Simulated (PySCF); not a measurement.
# C3H12LaN (La(CH3)3(NH3)): the cost of one run

Computed with PySCF 2.14.0. Level: PBE0, La def2-SVP with ECP46, C def2-SVP, H def2-SVP, N def2-SVP; scalar-relativistic core potentials, no spin–orbit coupling.

1 further run of the same task is left out (for a known fault of the program). Runs told in other sessions of the task aren't counted.

**1. Starting geometry**

17 atoms, charge 0, spin multiplicity 1.

Bond lengths: La1–C2 2.534 Å, La1–C6 2.534 Å, La1–C10 2.527 Å, La1–N14 2.756 Å, C2–H3 1.109 Å, C2–H4 1.109 Å, C2–H5 1.109 Å, C6–H7 1.109 Å, C6–H8 1.109 Å, C6–H9 1.109 Å, C10–H11 1.110 Å, C10–H12 1.109 Å, C10–H13 1.109 Å, N14–H15 1.022 Å, N14–H16 1.022 Å, N14–H17 1.022 Å. Angles: C2–La1–C6 110.4°, C2–La1–C10 110.5°, C2–La1–N14 108.4°, C6–La1–C10 110.5°, C6–La1–N14 108.4°, C10–La1–N14 108.7°, La1–C2–H3 113.7°, La1–C2–H4 113.9°, La1–C2–H5 110.7°, H3–C2–H4 106.5°, H3–C2–H5 105.7°, H4–C2–H5 105.7°, La1–C6–H7 113.7°, La1–C6–H8 110.7°, La1–C6–H9 113.9°, H7–C6–H8 105.7°, H7–C6–H9 106.5°, H8–C6–H9 105.7° and more.

Coordinates:

```xyz
17
charge 0, multiplicity 1
La    0.04893   -0.04893    0.04433
C     1.48948    1.45240    1.48990
H     2.16699    2.11275    0.91119
H     0.91059    2.11185    2.16804
H     2.14802    0.84903    2.14768
C    -1.45240   -1.48948    1.48990
H    -2.11275   -2.16699    0.91119
H    -0.84903   -2.14802    2.14768
H    -2.11185   -0.91059    2.16804
C     1.49242   -1.49242   -1.44504
H     1.32572   -1.32572   -2.53002
H     2.57386   -1.31892   -1.27262
H     1.31892   -2.57386   -1.27262
N    -1.54274    1.54274   -1.54528
H    -2.15721    2.15721   -1.00759
H    -1.00624    2.15798   -2.16001
H    -2.15798    1.00624   -2.16001
```

Formal oxidation states: La +3. An earlier session relaxed this geometry at PBE0, La def2-SVP with ECP46, C def2-SVP, H def2-SVP, N def2-SVP (singlet, point group Cs). Its vibrations showed it to be a saddle point, relaxed within its symmetry.

Its energy there is -207.500357 Eh.

**2. One electron removed, multiplicity 2**

run.py (the lines that set the calculation)

```python
mol = gto.M(atom='''
La     0.04893    -0.04893     0.04433
C      1.48948     1.45240     1.48990
H      2.16699     2.11275     0.91119
H      0.91059     2.11185     2.16804
H      2.14802     0.84903     2.14768
C     -1.45240    -1.48948     1.48990
H     -2.11275    -2.16699     0.91119
H     -0.84903    -2.14802     2.14768
H     -2.11185    -0.91059     2.16804
C      1.49242    -1.49242    -1.44504
H      1.32572    -1.32572    -2.53002
H      2.57386    -1.31892    -1.27262
H      1.31892    -2.57386    -1.27262
N     -1.54274     1.54274    -1.54528
H     -2.15721     2.15721    -1.00759
H     -1.00624     2.15798    -2.16001
H     -2.15798     1.00624    -2.16001''',
    basis={'La': 'def2-SVP', 'C': 'def2-SVP', 'H': 'def2-SVP', 'N': 'def2-SVP'},
    ecp={'La': 'def2-SVP'},
    charge=1, spin=1)
mf = dft.UKS(mol, xc='PBE0')
mf.grids.atom_grid = (50, 194)  # f atoms: unpruned, at least (60, 302)
mf = mf.density_fit()  # fitting sets: La def2-universal-JKFIT, C def2-universal-JKFIT, H def2-universal-JKFIT, N def2-universal-JKFIT
mf.conv_tol = 1e-08; mf.max_cycle = 55
mf.kernel(dm0)  # dm0: the density of the relaxed state
```

Command:

```console
OMP_NUM_THREADS=4 python run.py
```

**Question.** How long does this run take on 4 threads of Arm Neoverse V1, shared host?

About 6.2 s.
